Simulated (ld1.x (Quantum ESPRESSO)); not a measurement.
**Pseudopotential generation for bromine: TM, PBE**

Task: generate the file, and judge it by its errors in other configurations, its logarithmic derivatives, its ghosts and its cutoff.

The numbers are computed with ld1.x (Quantum ESPRESSO) 7.5 (PBE, scalar-relativistic, spin-unpolarised reference atom).

### Step 1. Settings

The settings as typed:

```
element                 : bromine (Br, Z = 35)
type                    : norm-conserving Troullier–Martins (Kleinman–Bylander form)
frozen core             : [Ar] 3d10
valence charge          : 7
reference configuration : 4s2 4p5
partial waves           : 4s (bound): rc 1.15 bohr; 4p (bound): rc 1.45 bohr; 4d channel at 0.45 Ry: rc 1.50 bohr
local potential         : all-electron potential smoothed inside 1.00 bohr (lloc = -2)
core correction         : not asked for
```

### Step 2. The generation run

Br.in

```
 &input
   title='Br', zed=35., rel=1, dft='PBE', iswitch=3,
   config='[Ar] 3d10 4s2 4p5 4d-2',
   nld=3, rlderiv=1.65, eminld=-3.0, emaxld=5.0, deld=0.02
 /
 &inputp
   pseudotype=2, tm=.true., lloc=-2, rcloc=1.00,
   nlcc=.false.,
   file_pseudopw='Br.UPF', file_wfcaegen='ae.wfc', file_wfcncgen='nc.wfc', file_beta='beta', file_chi='chi'
 /
3
4S  1  0   2.00   0.00  1.15  1.15  0.0
4P  2  1   5.00   0.00  1.45  1.45  0.0
4D  3  2  -2.00   0.45  1.50  1.50  0.0
 &test
   configts(1)='4s2 4p5'
 /
```

Command:

```
$ ld1.x < Br.in > Br.out
```

What the program wrote to Br.out (without the banner and most projector matrices):

```text
     Program LD1 v.7.5
     --------------------------- All-electron run ----------------------------

     Br
     scalar relativistic calculation

     atomic number is 35.00
     dft =PBE   lsd =0 sic =0 latt =0  beta=0.20 tr2=1.0E-14
     Exchange-correlation= PBE
                           (   1   4   3   4   0   0   0)
     mesh =1213 r(mesh) =  98.95369 a.u. xmin = -7.00 dx = 0.01250
     1 Ry =  13.60569312 eV, c = 137.03599908

     n l     nl                  e(Ry)          e(Ha)          e(eV)
     1 0     1S 1( 2.00)      -978.8645      -489.4322    -13318.1300
     2 0     2S 1( 2.00)      -127.3806       -63.6903     -1733.1013
     2 1     2P 1( 6.00)      -112.3470       -56.1735     -1528.5587
     3 0     3S 1( 2.00)       -17.4982        -8.7491      -238.0753
     3 1     3P 1( 6.00)       -12.7514        -6.3757      -173.4923
     3 2     3D 1(10.00)        -4.9037        -2.4519       -66.7184
     4 0     4S 1( 2.00)        -1.4798        -0.7399       -20.1342
     4 1     4P 1( 5.00)        -0.5777        -0.2888        -7.8596

     final scf error:  9.2E-15 reached in  38 iterations

     Etot =   -5212.829535 Ry,   -2606.414768 Ha,  -70924.158959 eV

     Ekin =    5325.613312 Ry,    2662.806656 Ha,   72458.660419 eV
     Encl =  -12569.667307 Ry,   -6284.833654 Ha, -171019.036043 eV
     Eh   =    2215.406330 Ry,    1107.703165 Ha,   30142.138670 eV
     Exc  =    -184.181870 Ry,     -92.090935 Ha,   -2505.922004 eV

     normalization and overlap integrals

     s(1S/1S) =  1.000000  <r> =   0.0427  <r2> =    0.0025  r(max) =   0.0279
     s(2S/2S) =  1.000000  <r> =   0.1895  <r2> =    0.0424  r(max) =   0.1584
     s(2P/2P) =  1.000000  <r> =   0.1654  <r2> =    0.0335  r(max) =   0.1280
     s(3S/3S) =  1.000000  <r> =   0.5514  <r2> =    0.3498  r(max) =   0.4817
     s(3P/3P) =  1.000000  <r> =   0.5641  <r2> =    0.3728  r(max) =   0.4817
     s(3D/3D) =  1.000000  <r> =   0.5904  <r2> =    0.4326  r(max) =   0.4305
     s(4S/4S) =  1.000000  <r> =   1.6749  <r2> =    3.2214  r(max) =   1.4115
     s(4P/4P) =  1.000000  <r> =   2.1055  <r2> =    5.2358  r(max) =   1.6606

     ------------------------ End of All-electron run ------------------------

     --------------------- Generating NC pseudopotential ---------------------

      Generating local potential from pseudized AE potential:
      Matching radius rcloc =   1.0000
      Enforcing V''(0)=0 (lloc=-2)

      Local pseudo, rcloc= 0.995 Estimated cut-off energy=    31.46 Ry

      Wfc   4S  rcut= 1.156  Using Troullier-Martins method

      Wfc   4P  rcut= 1.447  Using Troullier-Martins method

      Wfc   4D  rcut= 1.484  Using Troullier-Martins method

     ------------------- End of pseudopotential generation -------------------

     [... the all-electron block is printed once more ...]


     Computing logarithmic derivative in   1.65024
     Computing logarithmic derivative in   1.65024
     Computing the partial wave expansion
     R is outside the sphere for l=    0 j= 0.00
     R is outside the sphere for l=    1 j= 0.00
     R is outside the sphere for l=    2 j= 0.00

     ---------------------- Testing the pseudopotential ----------------------

     Br
     scalar relativistic calculation

     atomic number is 35.00   valence charge is  7.00
     dft =PBE   lsd =0 sic =0 latt =0  beta=0.20 tr2=1.0E-14
     mesh =1213 r(mesh) =  98.95369 xmin = -7.00 dx = 0.01250

     n l     nl             e AE (Ry)        e PS (Ry)    De AE-PS (Ry)
     1 0     4S   1( 2.00)       -1.47984       -1.47983       -0.00000
     2 1     4P   1( 5.00)       -0.57767       -0.57767       -0.00000

     eps = 4.0E-15  iter =  4

     Etot =   -5212.829535 Ry,   -2606.414768 Ha,  -70924.158959 eV
     Etotps =   -26.749036 Ry,     -13.374518 Ha,    -363.939175 eV

     Ekin =       8.481605 Ry,       4.240803 Ha,     115.398119 eV
     Encl =     -58.861188 Ry,     -29.430594 Ha,    -800.847255 eV
     Ehrt =      22.379152 Ry,      11.189576 Ha,     304.483875 eV
     Ecxc =      -5.021120 Ry,      -2.510560 Ha,     -68.315815 eV
     Epseu=       6.272514 Ry,       3.136257 Ha,      85.341900 eV

     ---------------------- End of pseudopotential test ----------------------
```

It took 3.8 s on 1 thread, shared host. This counts the later configuration tests of the new file too.

Partial waves on a coarse radial grid (AE all-electron, PS pseudo):

| r (bohr) | 4p AE | 4p PS | 4s AE | 4s PS |
| --- | --- | --- | --- | --- |
| 0.075 | 0.1923 | 0.0031 | 0.1237 | 0.0437 |
| 0.150 | 0.1376 | 0.0124 | 0.2456 | 0.0860 |
| 0.225 | -0.0692 | 0.0278 | -0.0045 | 0.1258 |
| 0.300 | -0.2448 | 0.0490 | -0.2724 | 0.1621 |
| 0.375 | -0.3292 | 0.0759 | -0.4118 | 0.1949 |
| 0.450 | -0.3273 | 0.1081 | -0.4137 | 0.2250 |
| 0.525 | -0.2636 | 0.1453 | -0.3171 | 0.2547 |
| 0.600 | -0.1633 | 0.1872 | -0.1648 | 0.2874 |
| 0.675 | -0.0458 | 0.2333 | 0.0098 | 0.3271 |
| 0.750 | 0.0759 | 0.2832 | 0.1841 | 0.3782 |
| 0.825 | 0.1930 | 0.3364 | 0.3447 | 0.4436 |
| 0.900 | 0.3009 | 0.3921 | 0.4847 | 0.5229 |
| 0.975 | 0.3967 | 0.4491 | 0.6011 | 0.6104 |
| 1.050 | 0.4796 | 0.5060 | 0.6939 | 0.6948 |
| 1.125 | 0.5497 | 0.5607 | 0.7645 | 0.7645 |
| 1.200 | 0.6075 | 0.6109 | 0.8151 | 0.8151 |
| 1.275 | 0.6537 | 0.6544 | 0.8480 | 0.8480 |
| 1.350 | 0.6895 | 0.6896 | 0.8658 | 0.8658 |
| 1.425 | 0.7159 | 0.7159 | 0.8707 | 0.8707 |
| 1.500 | 0.7338 | 0.7338 | 0.8650 | 0.8650 |
| 1.575 | 0.7444 | 0.7444 | 0.8507 | 0.8507 |
| 1.650 | 0.7486 | 0.7486 | 0.8295 | 0.8295 |
| 1.725 | 0.7474 | 0.7474 | 0.8031 | 0.8031 |
| 1.800 | 0.7416 | 0.7416 | 0.7727 | 0.7727 |
| 1.875 | 0.7319 | 0.7319 | 0.7396 | 0.7396 |
| 1.950 | 0.7192 | 0.7192 | 0.7048 | 0.7048 |

### Step 3. Testing the new file in other configurations

Br.test.in

```
 &input
   title='Br', zed=35., rel=1, dft='PBE', iswitch=2,
   config='[Ar] 3d10 4s2 4p5 4d-2'
 /
 &test
   file_pseudo='Br.UPF', nconf=8,
   configts(1)='4s2 4p5',
   configts(2)='4s2 4p4',
   configts(3)='4s2 4p3',
   configts(4)='4s2 4p2',
   configts(5)='4s2 4p4.5',
   configts(6)='4s1 4p6',
   configts(7)='4s2 4p1',
   configts(8)='4s1 4p5'
 /
```

Command:

```
$ ld1.x < Br.test.in > Br.test.out
```

Br.test.out, the pseudopotential blocks:

```text
     ---------------------- Testing the pseudopotential ----------------------

     Br
     scalar relativistic calculation

     atomic number is 35.00   valence charge is  7.00
     dft =PBE   lsd =0 sic =0 latt =0  beta=0.20 tr2=1.0E-14
     mesh =1213 r(mesh) =  98.95369 xmin = -7.00 dx = 0.01250

     n l     nl             e AE (Ry)        e PS (Ry)    De AE-PS (Ry)
     1 0     4S   1( 2.00)       -1.47984       -1.47983       -0.00000
     2 1     4P   1( 5.00)       -0.57767       -0.57767       -0.00000

     eps = 1.2E-16  iter =  6

     Etot =   -5212.829535 Ry,   -2606.414768 Ha,  -70924.158959 eV
     Etotps =   -26.749036 Ry,     -13.374518 Ha,    -363.939176 eV

     Ekin =       8.481605 Ry,       4.240803 Ha,     115.398118 eV
     Encl =     -58.861188 Ry,     -29.430594 Ha,    -800.847259 eV
     Ehrt =      22.379152 Ry,      11.189576 Ha,     304.483875 eV
     Ecxc =      -5.021120 Ry,      -2.510560 Ha,     -68.315815 eV
     Epseu=       6.272514 Ry,       3.136257 Ha,      85.341903 eV

     ---------------------- End of pseudopotential test ----------------------

     ---------------------- Testing the pseudopotential ----------------------

     Br
     [...]
     n l     nl             e AE (Ry)        e PS (Ry)    De AE-PS (Ry)
     1 0     4S   1( 2.00)       -2.23398       -2.23276       -0.00122
     2 1     4P   1( 4.00)       -1.28406       -1.28296       -0.00110

     eps = 4.7E-15  iter = 17

     Etot =   -5211.906836 Ry,   -2605.953418 Ha,  -70911.604995 eV
     Etotps =   -25.826633 Ry,     -12.913316 Ha,    -351.389240 eV
     dEtot_ae =       0.922699 Ry
     dEtot_ps =       0.922403 Ry,   Delta E=       0.000296 Ry

     [...]
     ---------------------- End of pseudopotential test ----------------------

     ---------------------- Testing the pseudopotential ----------------------

     Br
     [...]
     n l     nl             e AE (Ry)        e PS (Ry)    De AE-PS (Ry)
     1 0     4S   1( 2.00)       -3.07502       -3.07132       -0.00370
     2 1     4P   1( 3.00)       -2.07453       -2.07082       -0.00371

     eps = 4.9E-15  iter = 30

     Etot =   -5210.233974 Ry,   -2605.116987 Ha,  -70888.844544 eV
     Etotps =   -24.155722 Ry,     -12.077861 Ha,    -328.655336 eV
     dEtot_ae =       2.595562 Ry
     dEtot_ps =       2.593314 Ry,   Delta E=       0.002247 Ry

     [...]
     ---------------------- End of pseudopotential test ----------------------

     ---------------------- Testing the pseudopotential ----------------------

     Br
     [...]
     n l     nl             e AE (Ry)        e PS (Ry)    De AE-PS (Ry)
     1 0     4S   1( 2.00)       -3.98388       -3.97530       -0.00858  !
     2 1     4P   1( 2.00)       -2.93163       -2.92144       -0.01019  !

     eps = 2.8E-15  iter = 15

     Etot =   -5207.736308 Ry,   -2603.868154 Ha,  -70854.862071 eV
     Etotps =   -21.664044 Ry,     -10.832022 Ha,    -294.754329 eV
     dEtot_ae =       5.093227 Ry
     dEtot_ps =       5.084993 Ry,   Delta E=       0.008235 Ry

     [...]
     ---------------------- End of pseudopotential test ----------------------

     ---------------------- Testing the pseudopotential ----------------------

     Br
     [...]
     n l     nl             e AE (Ry)        e PS (Ry)    De AE-PS (Ry)
     1 0     4S   1( 2.00)       -1.84438       -1.84391       -0.00048
     2 1     4P   1( 4.50)       -0.91887       -0.91845       -0.00041

     eps = 8.6E-15  iter = 18

     Etot =   -5212.456550 Ry,   -2606.228275 Ha,  -70919.084238 eV
     Etotps =   -26.376077 Ry,     -13.188038 Ha,    -358.864805 eV
     dEtot_ae =       0.372985 Ry
     dEtot_ps =       0.372959 Ry,   Delta E=       0.000026 Ry

     [...]
     ---------------------- End of pseudopotential test ----------------------

     ---------------------- Testing the pseudopotential ----------------------

     Br
     [...]
     n l     nl             e AE (Ry)        e PS (Ry)    De AE-PS (Ry)
     1 0     4S   1( 1.00)       -1.53798       -1.53538       -0.00260
     2 1     4P   1( 6.00)       -0.62168       -0.62162       -0.00006

     eps = 5.6E-15  iter = 25

     Etot =   -5211.920279 Ry,   -2605.960139 Ha,  -70911.787892 eV
     Etotps =   -25.840786 Ry,     -12.920393 Ha,    -351.581809 eV
     dEtot_ae =       0.909257 Ry
     dEtot_ps =       0.908250 Ry,   Delta E=       0.001007 Ry

     [...]
     ---------------------- End of pseudopotential test ----------------------

     ---------------------- Testing the pseudopotential ----------------------

     Br
     [...]
     n l     nl             e AE (Ry)        e PS (Ry)    De AE-PS (Ry)
     1 0     4S   1( 2.00)       -4.94764       -4.92627       -0.02137  !
     2 1     4P   1( 1.00)       -3.84312       -3.81441       -0.02871  !

     eps = 1.6E-15  iter = 20

     Etot =   -5204.353576 Ry,   -2602.176788 Ha,  -70808.837653 eV
     Etotps =   -18.298639 Ry,      -9.149319 Ha,    -248.965665 eV
     dEtot_ae =       8.475960 Ry
     dEtot_ps =       8.450397 Ry,   Delta E=       0.025562 Ry

     [...]
     ---------------------- End of pseudopotential test ----------------------

     ---------------------- Testing the pseudopotential ----------------------

     Br
     [...]
     n l     nl             e AE (Ry)        e PS (Ry)    De AE-PS (Ry)
     1 0     4S   1( 1.00)       -2.29409       -2.29074       -0.00335
     2 1     4P   1( 5.00)       -1.33246       -1.33172       -0.00074

     eps = 2.5E-15  iter = 32

     Etot =   -5210.951055 Ry,   -2605.475528 Ha,  -70898.600937 eV
     Etotps =   -24.871737 Ry,     -12.435868 Ha,    -338.397219 eV
     dEtot_ae =       1.878480 Ry
     dEtot_ps =       1.877299 Ry,   Delta E=       0.001181 Ry

     [...]
     ---------------------- End of pseudopotential test ----------------------
```

Excitation and ionisation energies from 4s2 4p5, with the error of the potential. The frozen-core shift comes from a second all-electron run, not shown, with the core orbitals held at their reference shape; it is that run's ΔE less the relaxed one.

| valence configuration | charge | ΔE all-electron (eV) | error AE − PS (meV) | frozen-core shift (meV) |
| --- | --- | --- | --- | --- |
| 4s2 4p4 | +1 | 12.554 | +4.0 | +3.7 |
| 4s2 4p3 | +2 | 35.314 | +31 | +22 |
| 4s2 4p2 | +3 | 69.297 | +112 | +80 |
| 4s2 4p4.5 | +0.5 | 5.075 | +0.4 | +1.0 |
| 4s1 4p6 | 0 | 12.371 | +14 | +4.5 |
| 4s2 4p1 | +4 | 115.321 | +348 | +216 |
| 4s1 4p5 | +1 | 25.558 | +16 | +14 |

### Step 4. Does it scatter like the atom?

Taken from the files of the generation run. The phase is arctan(r·u′/u) with u = r·R, unwrapped, with energies in Ry. A pole is an energy at which the radial function vanishes at the test radius. The pseudo phase is shifted by a multiple of π to meet the all-electron one at the reference energy. Levels narrower than the energy grid can be missing from the poles. The last column is the largest difference on the grid between −1 and +1 Ry.

```tsv
channel	radius (bohr)	reference (Ry)	poles AE	poles PS	window around the reference with phases within 0.05 rad (Ry)	largest difference near zero (rad)
s	1.65	-1.48	2.98	0.16, 3.95	below -0.3	3.017
p	1.65	-0.58	none	3.92	below 3.6	0.015
d	1.65	0.45	none	none	below 1.6	0.007
```

Phases (rad) along the scan:

```csv
E (Ry),s AE,s PS,d AE,d PS
-3.00,0.737,0.720,1.285,1.257
-2.52,0.460,0.444,1.260,1.238
-2.04,0.027,0.018,1.232,1.214
-1.56,-0.477,-0.477,1.200,1.186
-1.08,-0.860,-0.865,1.161,1.151
-0.60,-1.096,-1.121,1.112,1.106
-0.12,-1.242,-1.326,1.048,1.046
0.36,-1.339,-3.387,0.962,0.962
0.84,-1.407,-4.424,0.837,0.835
1.32,-1.458,-4.524,0.648,0.629
1.80,-1.498,-4.580,0.358,0.281
2.28,-1.531,-4.621,-0.051,-0.238
2.76,-1.559,-4.653,-0.485,-0.741
3.24,-1.583,-4.680,-0.819,-1.069
3.72,-1.605,-4.702,-1.039,-1.266
4.20,-1.626,-4.723,-1.183,-1.392
4.68,-1.645,-4.741,-1.282,-1.481
```

### Step 5. Cutoff and ghost test in a Bessel basis

This step uses the generator's waves and projectors in a separate script. Basis: spherical Bessel functions vanishing at 20 bohr, q² up to the cutoff; potential fixed at the reference.

All-electron valence levels (Ry): 4s -1.4798, 4p -0.5777. The lowest levels of each channel (Ry) by cutoff; the last column sums, over occupied levels, occupation times the distance from the level at 400 Ry. A positive value at high cutoff is not a bound level.

```csv
cutoff (Ry),s #1,p #1,d #1,f #1,Σ f·Δε (mRy)
8,-1.3122,-0.5647,0.0709,0.1178,399.8
15,-1.4164,-0.5699,0.0709,0.1178,165.8
30,-1.4512,-0.5768,0.0709,0.1178,61.5
45,-1.4643,-0.5771,0.0707,0.1178,33.8
70,-1.4745,-0.5776,0.0706,0.1178,11.0
90,-1.4763,-0.5776,0.0706,0.1178,7.3
100,-1.4776,-0.5776,0.0706,0.1178,4.6
160,-1.4793,-0.5777,0.0706,0.1178,1.1
180,-1.4795,-0.5777,0.0706,0.1178,0.5
230,-1.4797,-0.5777,0.0706,0.1178,0.3
400,-1.4798,-0.5777,0.0706,0.1178,0.0
```

The sum stays within 10 mRy from 90 Ry and within 1 mRy from 180 Ry. The sum leaves out empty levels, which can need more. Ghost test: no level below the all-electron spectrum of its channel (s, p, d, f tested).

### Step 6. What came out

| quantity | value |
| --- | --- |
| cutoffs for 10 and 1 mRy, occupied levels | 90 Ry and 180 Ry |
| bound ghosts | none found |
| largest test error (AE − PS) | +348 meV, for 4s2 4p1 |
| largest phase difference near zero energy, channels read | 3.017 rad |

What this shows: By total energies transferability is poor: the largest error is 348 meV on 115.3 eV, for 4s2 4p1. That test lies far up in energy; among those under 40 eV, nearer to bonding, the largest error is 31 meV. The potential is hard: the looser tolerance needs 90 Ry. The slowest occupied level is 4s: taken alone it needs 120 Ry to come within 1 mRy, against 30 Ry for 4p. It is free of bound ghosts as far as tested. Near zero energy the largest phase difference among the channels read is 3.02 rad, in the s channel. A step near π is an extra or missing state, not a misfit of shape. The pseudo curves have a pole with no partner nearby in the atom's: s at 0.16 Ry. At positive energy that is a spurious or a displaced resonance. These are tests on the free atom; a crystal test is still owed.
